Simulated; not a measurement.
# Cu2Te: the cost of one run

Method: DFT PBEsol, scalar-relativistic, plane waves, PAW.

The COD entry's cell or inner coordinates are ideal or old and differ from later refinements, so a difference from it is no clean test against experiment.

2 further runs of the same task are left out: 2 set aside as unsound or not needed.

## Step 1: The system as given

The structure is cubic, space group Pn-3m (No. 224). The conventional cell has a = 4.222 Å, b = 4.222 Å, c = 4.222 Å, α = 90.00°, β = 90.00°, γ = 90.00°. Cu (site symmetry -3m) is surrounded by 2 O at 1.83 Å. O (site symmetry -43m) has 4 Cu at 1.83 Å as nearest neighbours.

Coordinates:

```
Cu O
1.0
     4.22235    0.00000    0.00000
     0.00000    4.22235    0.00000
     0.00000    0.00000    4.22235
Cu O
4 2
Cartesian
  1.0556 1.0556 1.0556
  1.0556 3.1668 3.1668
  3.1668 3.1668 1.0556
  3.1668 1.0556 3.1668
  0.0000 0.0000 0.0000
  2.1112 2.1112 2.1112
```

This cell was relaxed beforehand with the same method: volume 12.55 Å³/atom, gap on the mesh 0.56 eV.

## Step 2: Swap O → Te

Cu2Te starts from the relaxed positions of Cu2O, with all lengths scaled by 1.140, a guess from tabulated radii.

## Step 3: Probe: one point at the start (Cu2Te)

Input file input.yaml:

```yaml
crystal:
  lattice:
    - [4.812881879, 0.0, 0.0]
    - [0.0, 4.812881879, 0.0]
    - [0.0, 0.0, 4.812881879]
  atoms:
    - { symbol: Cu, position: [0.25, 0.25, 0.25] }
    - { symbol: Cu, position: [0.25, 0.75, 0.75] }
    - { symbol: Cu, position: [0.75, 0.75, 0.25] }
    - { symbol: Cu, position: [0.75, 0.25, 0.75] }
    - { symbol: Te, position: [0.0, 0.0, 0.0] }
    - { symbol: Te, position: [0.5, 0.5, 0.5] }
basis:
  ecutwfc: 420
kpoints:
  mp_grid: { grid: [4, 4, 4] }
hamiltonian:
  xc: pbesol
scf:
  occupations: { method: gaussian, width: 0.1 }
output:
  forces: true
  stress: true
  eigenvalues: true
```

Launch:

```
dft run input.yaml --threads 1 --pin off --max-ram 2560MiB --backend cpu --events-out ev --progress --plain --runs-dir out
```

Q: Estimate wall time and peak memory on 1 thread of Arm Neoverse V1, shared host.

About 5.3 s, with a peak of 0.39 GiB.
